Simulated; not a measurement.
# SrB2: a trial structure relaxed, part 2 of 2

Aim: relax a trial structure of SrB2 and see where it ends.

DFT PBE, scalar-relativistic, plane waves, PAW. Earlier steps stand in the parts before.

## Step 4: Full relaxation

The end of the coarse run is made exact in the group found at a tolerance of 0.06 Å and reduced to its primitive cell.

Input file input.yaml:

```yaml
crystal:
  lattice:
    - [4.5365508181, 0.0, 0.0]
    - [-2.268275409, 3.928768254, 0.0]
    - [0.0, 0.0, 5.6604664911]
  atoms:
    - { symbol: Sr, position: [0.3333333333, 0.6666666667, 0.75] }
    - { symbol: Sr, position: [0.6666666667, 0.3333333333, 0.25] }
    - { symbol: B, position: [0.0, 0.0, 0.0] }
    - { symbol: B, position: [0.0, 0.0, 0.5] }
    - { symbol: B, position: [0.3333333333, 0.6666666667, 0.25] }
    - { symbol: B, position: [0.6666666667, 0.3333333333, 0.75] }
basis:
  ecutwfc: 420
kpoints:
  mp_grid: { grid: [12, 12, 8] }
hamiltonian:
  xc: pbe
scf:
  occupations: { method: gaussian, width: 0.1 }
output:
  forces: true
  stress: true
  eigenvalues: true
relax:
  adjacent_minimum: "off"
  f_tol: 0.01
  max_steps: 80
  cell: { stress_tol: 0.05 }
```

Launch:

```
$ dft run input.yaml --threads 1 --pin off --max-ram 2560MiB --backend cpu --events-out ev --progress --plain --runs-dir out
```

Output, shortened:

```text
Warning: RAYON_NUM_THREADS=1 ignored (pool sized by the plan → 1); use --threads N
[...]
Pseudopotentials: kind: paw
Pseudopotential: Sr, paw, valence charge 10, recommended cutoff 420 eV (normal), Sr.paw
Pseudopotential: B, paw, valence charge 3, recommended cutoff 420 eV (normal), B.paw
Functional definition: PBE
[...]
Crystal: 6 atoms, lattice volume = 100.887 Å³
Basis set: ecut = 420 eV, 1981 PW (Γ), exchange–correlation on 64×64×80 points (8 copies of the dense FFT grid, shifted against one another)
Bands: 22, of which v1, the nominal top of the filled ones, is band 16 counted from 1 (15 counted from 0)
Symmetry: 24 space group operations
Space group: P63/mmc (ITA 194), of the structure as read, at distance tolerance 4.7e-5 Å
k-points: 95 of 1152
[...]
SCF iter   1: F=—  HF=-7702.256915 eV  |F-HF|=—  |Δ(HF+E_count)|=         —  Δρ=5.85e-3  dr2=8.59e-2  ethr=1.77e-3  ⟨swp⟩=9.2  Hψ=12785  notcnv=0
[...]
       -0.000000       0.000000      -0.039480
  P = ⅓ Tr σ = -0.0458 GPa (-0.458 kbar)
--- Band table (eV; the first three rows and the last of 95) ---
[... band rows left out ...]
[...]
--- Relaxed structure (3 steps of the walk, 3 accepted, 1 SCFs on fresh bases) ---
  F+E_penalty+E_count = -7702.24843996 eV   max|allowed force component| = 2.467e-17 eV/Å   (the final SCF, on the basis selected at the relaxed cell)
  cell:  # Å, volume = 101.0569 Å³
    - [4.522797027487674, -2.8780093914522402e-11, 0.0]
    - [-2.261398513718913, 3.916857121979462, 0.0]
    - [0.0, 0.0, 5.704546865945912]
  atoms:
    - { symbol: Sr, position: [0.33333333333333337, 0.6666666666666666, 0.75] }
    - { symbol: Sr, position: [0.6666666666666666, 0.33333333333333337, 0.25] }
    - { symbol: B, position: [-1.8899876266636762e-34, -4.0063779691948117e-35, -1.3586062696666165e-36] }
    - { symbol: B, position: [-1.92215288740851e-34, -4.517015628556403e-35, 0.5] }
    - { symbol: B, position: [0.33333333333333337, 0.6666666666666666, 0.25] }
    - { symbol: B, position: [0.6666666666666666, 0.33333333333333337, 0.75] }
```

Wall time 36 s (1 thread of Intel Xeon Platinum 8488C (Sapphire Rapids), shared host); peak memory 0.52 GiB.

Step by step:

```
step  E - E(step 1) (eV/cell)  largest force component (eV/Å)  pressure (GPa)  volume (Å³)
   1                   0.0000                          0.0000            0.06       100.89
   2                  -0.0004                          0.0000           -0.25       101.45
   3                  -0.0027                          0.0000           -0.05       101.06
   4                  -0.0028                          0.0000           -0.05       101.06
```

Step 1 is the start. Step 4 repeats the geometry before it on a plane-wave basis chosen anew for that cell, so its energy need not be comparable with the rows above.

|  | before | after | change |
| --- | --- | --- | --- |
| a (Å) | 4.537 | 4.523 | -0.3 % |
| b (Å) | 4.537 | 4.523 | -0.3 % |
| c (Å) | 5.660 | 5.705 | +0.8 % |
| volume (Å³/atom) | 16.81 | 16.84 | +0.2 % |
| shortest distance (Å) | 2.619 | 2.611 | -0.3 % |
| space group (0.01 Å) | P6_3/mmc | P6_3/mmc | same |

The run keeps the 24 symmetry operations of the start, so it could not have lowered the symmetry.

## Step 5: Results

What follows sums up all 2 parts. Changes of volume or cell count from the first structure of part 1.

```
                              quantity                                                                       value
symmetry at the end (tolerance 0.05 Å)                                              space group P6_3/mmc (No. 194)
                     conventional cell  a = 4.523 Å, b = 4.523 Å, c = 5.705 Å, α = 90.00°, β = 90.00°, γ = 120.00°
                                volume                                                               16.84 Å³/atom
              energy over the elements                                                               +1.64 eV/atom
                       gap on the mesh                                                                none (metal)
```

In words: The space group P6_3/mmc (No. 194) is kept, and the volume per atom grows by 23.5 % from the first guess. The formation energy is positive, so the separate elements lie lower. No finished test with a distortion of lower symmetry is shown, so the end may be a saddle point.
